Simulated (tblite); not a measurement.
# BSnN2H7O (SMILES B[NH][SnH]([NH2])[OH]): GFN2-xTB

What is the energy difference between two shapes of BSnN2H7O at GFN2-xTB? Input form: a Python script.

The results are computed with tblite 0.8.0.

28 further runs of the same task are left out: 28 set aside as unsound or not needed.

### 1 The system as given

The species is BSnN2H7O (12 atoms), meant as a singlet with charge 0. SMILES: `B[NH][SnH]([NH2])[OH]`. Geometry: optimised at GFN2-xTB. This is one conformer, not always the lowest.

Bond lengths: B1–N2 1.385 Å, N2–Sn3 2.021 Å, Sn3–N4 2.006 Å, Sn3–O5 1.951 Å, B1–H6 1.172 Å, B1–H7 1.172 Å, N2–H8 1.011 Å, Sn3–H9 1.698 Å, N4–H10 1.013 Å, N4–H11 1.013 Å, O5–H12 0.956 Å. Some angles: B1–N2–Sn3 131.6°, N2–Sn3–N4 106.0°, N2–Sn3–O5 108.1°, N4–Sn3–O5 99.3°, B1–N2–H8 117.6°, Sn3–N2–H8 110.8°, N2–B1–H6 119.1°, N2–B1–H7 119.0°, N2–Sn3–H9 109.9°, N4–Sn3–H9 122.7°.

### 2 Vibrational wavenumbers at GFN2-xTB

File molecule.xyz:

```xyz
12
start geometry
B     -2.225956    -0.625012     0.641075
N     -1.107093    -0.426317    -0.151461
Sn     0.724898     0.311875     0.274343
N      2.019331    -0.748659    -0.831764
O      0.902043     2.043511    -0.607595
H     -2.175967    -0.344102     1.777353
H     -3.196748    -1.065983     0.153960
H     -1.169972    -0.691390    -1.125542
H      0.893465     0.504213     1.953337
H      2.470315    -1.525000    -0.363171
H      2.750619    -0.157756    -1.208421
H      0.191867     2.669520    -0.478114
```

File script.py:

```python
import json
import numpy as np
from tblite.interface import Calculator
from tblite.interface import symbols_to_numbers
from ase.data import atomic_masses

symbols = list(map(str, np.loadtxt("molecule.xyz", skiprows=2, usecols=0, dtype=str, ndmin=1)))
numbers = np.array(symbols_to_numbers(symbols))
positions = np.loadtxt("molecule.xyz", skiprows=2, usecols=(1, 2, 3), ndmin=2) / 0.5291772

xtb = Calculator("GFN2-xTB", numbers, positions, charge=0, uhf=0)
xtb.set("verbosity", 0)
xtb.set("accuracy", 0.01)
wfn = xtb.singlepoint()
h = 0.005  # bohr
n = positions.size
H, D = np.zeros((n, n)), np.zeros((n, 3))
for a in range(n):
    g, d = [], []
    for sign in (1, -1):
        x = positions.ravel().copy()
        x[a] += sign * h
        xtb.update(x.reshape(-1, 3))
        y = xtb.singlepoint()
        g.append(y.get('gradient').ravel())
        d.append(y.get('dipole'))
    H[a], D[a] = (g[0] - g[1]) / (2 * h), (d[0] - d[1]) / (2 * h)
mass = np.repeat(atomic_masses[numbers], 3)
H = (H + H.T) / 2 / np.sqrt(np.outer(mass, mass))
# project out translations and rotations
com = positions - atomic_masses[numbers] @ positions / atomic_masses[numbers].sum()
T = [np.tile(v, len(numbers)) for v in np.eye(3)] + [np.cross(com, v).ravel() for v in np.eye(3)]
U, sv, _ = np.linalg.svd((np.array(T) * np.sqrt(mass)).T)
Q = U[:, (sv > 1e-3 * sv.max()).sum():]
w, V = np.linalg.eigh(Q.T @ H @ Q)
freq = np.sign(w) * np.sqrt(np.abs(w)) * 5140.487
inten = (((Q @ V).T / np.sqrt(mass)) @ D) ** 2
inten = inten.sum(axis=1) * 974.88
print(f"E = {wfn.get('energy'):.8f} Eh, max gradient {np.abs(wfn.get('gradient')).max():.2e} Eh/bohr")
print("mode   frequency/cm^-1   IR/(km/mol)")
for i, (v, s) in enumerate(zip(freq, inten), 1):
    print(f"{i:4d} {v:14.2f} {s:14.3f}")
zpe = freq[freq > 0].sum() / 2 / 219474.63
print(f"imaginary modes: {(freq < -10).sum()}, zero-point energy {zpe:.6f} Eh = {zpe * 627.5095:.4f} kcal/mol")
out = {k: np.asarray(wfn.get(k)).tolist() for k in ("energy", "gradient", "charges", "dipole", "orbital-energies", "orbital-occupations")}
out.update(symbols=symbols, positions=(positions * 0.529177210903).tolist(), frequencies=freq.tolist(), intensities=inten.tolist(), zpe=zpe)
json.dump(out, open("results.json", "w"))
```

On the command line:

```bash
python script.py
```

The log of the run:

```text
E = -16.80664985 Eh, max gradient 1.76e-05 Eh/bohr
mode   frequency/cm^-1   IR/(km/mol)
   1          44.99          4.057
   2         114.41          3.452
   3         126.73         10.064
   4         146.60         14.896
   5         179.46         32.738
   6         209.90        113.652
   7         243.22          1.685
   8         323.43         31.525
   9         414.43         63.811
  10         476.11        175.780
  11         495.11         47.908
  12         505.17        133.158
  13         523.95        101.531
  14         693.05        145.865
  15         735.07         97.926
  16         752.95         42.698
  17         801.85        161.504
  18         859.09         99.733
  19         903.16         40.358
  20        1137.20          7.101
  21        1176.94          8.279
  22        1351.08        233.394
  23        1464.59         27.698
  24        1505.76        565.836
  25        2594.84        197.759
  26        2626.24        196.507
  27        3392.65          6.076
  28        3399.28          2.924
  29        3424.70          2.065
  30        3659.11         18.676
imaginary modes: 0, zero-point energy 0.078098 Eh = 49.0073 kcal/mol
```

Wall time 1.5 s (1 thread of Intel Xeon at 2.50GHz (Skylake/Cascade Lake), shared host).

### 3 The distorted shape: energy and gradient at GFN2-xTB

File start.xyz:

```xyz
12
start geometry
B     -2.221838     0.460362    -0.105354
N     -1.141438    -0.264838     0.381646
Sn     0.750962     0.472562     0.656446
N      2.012462     0.143262    -0.869354
O      0.495762     2.403362     0.704146
H     -2.071638     1.619262    -0.398154
H     -3.296338    -0.056138    -0.235754
H     -1.298138    -1.233638     0.621246
H      1.418962    -0.148938     2.091246
H      1.673362     0.470562    -1.764354
H      2.476700    -1.292200    -1.024300
H     -0.424138     2.634362     0.544646
```

File script.py:

```python
import json
import numpy as np
from tblite.interface import Calculator
from tblite.interface import symbols_to_numbers

symbols = list(map(str, np.loadtxt("start.xyz", skiprows=2, usecols=0, dtype=str, ndmin=1)))
numbers = np.array(symbols_to_numbers(symbols))
positions = np.loadtxt("start.xyz", skiprows=2, usecols=(1, 2, 3), ndmin=2) / 0.52917721

xtb = Calculator("GFN2-xTB", numbers, positions, charge=0, uhf=0)
xtb.set("verbosity", 0)
xtb.set("accuracy", 0.1)
xtb.add("spin-polarization", 1.0)
wfn = xtb.singlepoint()

print(f"total energy: {wfn.get('energy') * 2625.4996:.8f} kJ/mol")
eps = np.atleast_2d(wfn.get("orbital-energies")) * 27.211386
occ = np.atleast_2d(wfn.get("orbital-occupations"))
filled = occ.sum(axis=0) if eps.shape[0] == 1 else occ[0]
homo = np.nonzero(filled > 0.5)[0].max()
print(f"HOMO {eps[0, homo]:.4f} eV")
if homo + 1 < eps.shape[1]:
    print(f"LUMO {eps[0, homo + 1]:.4f} eV, gap {eps[0, homo + 1] - eps[0, homo]:.4f} eV")
mu = wfn.get("dipole") * 2.541746
print(f"dipole: {np.linalg.norm(mu):.4f} D, components " + " ".join(f"{c:.4f}" for c in mu))
q = wfn.get("charges")
g = wfn.get("gradient")
print("atom     charge      dE/dx        dE/dy        dE/dz   (Eh/bohr)")
for i, s in enumerate(symbols):
    print(f"{s:<2}{i + 1:<3} {q[i]:9.4f} {g[i, 0]:12.7f} {g[i, 1]:12.7f} {g[i, 2]:12.7f}")
print(f"gradient norm {np.linalg.norm(g):.6f} Eh/bohr")
out = {k: np.asarray(wfn.get(k)).tolist() for k in ("energy", "gradient", "charges", "dipole", "orbital-energies", "orbital-occupations")}
out.update(symbols=symbols, positions=(positions * 0.529177210903).tolist())
json.dump(out, open("results.json", "w"))
```

On the command line:

```bash
python script.py
```

The log of the run:

```text
total energy: -43930.94727529 kJ/mol
HOMO -10.7887 eV
LUMO -7.5754 eV, gap 3.2133 eV
dipole: 3.1238 D, components -0.5590 -3.0233 -0.5524
atom     charge      dE/dx        dE/dy        dE/dz   (Eh/bohr)
B 1      0.2631    0.0074539   -0.0030364    0.0024921
N 2     -0.3436    0.0074773   -0.0030672    0.0021440
Sn3      0.3487   -0.0043514    0.0043992   -0.0005618
N 4     -0.3016   -0.0311635    0.0656435   -0.0018776
O 5     -0.4791    0.0003714    0.0034536    0.0009854
H 6     -0.1420    0.0022929    0.0116654   -0.0023045
H 7     -0.1313   -0.0107900   -0.0038376   -0.0014375
H 8      0.1475   -0.0016091   -0.0022044    0.0003272
H 9      0.0156    0.0015654   -0.0026166    0.0032671
H 10     0.1862    0.0005142    0.0085406    0.0039847
H 11     0.1258    0.0313762   -0.0790968   -0.0055008
H 12     0.3108   -0.0031374    0.0001567   -0.0015182
gradient norm 0.114700 Eh/bohr
```

Wall time 0.36 s (1 thread of Intel Xeon at 2.50GHz (Skylake/Cascade Lake), shared host).

### 4 Outcome

Level: GFN2-xTB.

| quantity | value |
| --- | --- |
| first shape: total energy | -16.80665 Eh |
| first shape: dipole moment | 1.47 D |
| first shape: HOMO energy | -10.89 eV |
| first shape: LUMO energy | -6.59 eV |
| first shape: HOMO–LUMO gap | 4.30 eV |
| first shape: largest force on an atom | 0.001 eV/Å |
| first shape: lowest harmonic wavenumber | 45 cm⁻¹ |
| first shape: highest harmonic wavenumber | 3659 cm⁻¹ |
| first shape: zero-point energy | 205.0 kJ/mol |
| distorted shape: total energy | -16.73241 Eh |
| distorted shape: dipole moment | 3.12 D |
| distorted shape: HOMO energy | -10.79 eV |
| distorted shape: LUMO energy | -7.58 eV |
| distorted shape: HOMO–LUMO gap | 3.21 eV |
| distorted shape: largest force on an atom | 4.385 eV/Å |
| energy change with the atoms displaced | 2.020 eV |

With the atoms displaced the energy rises by 2.02 eV (47 kcal/mol). All 30 modes (first shape) are real, so the shape is a minimum at this level. Mulliken charges (distorted shape) run from -0.48 on O5 to +0.35 on Sn3.
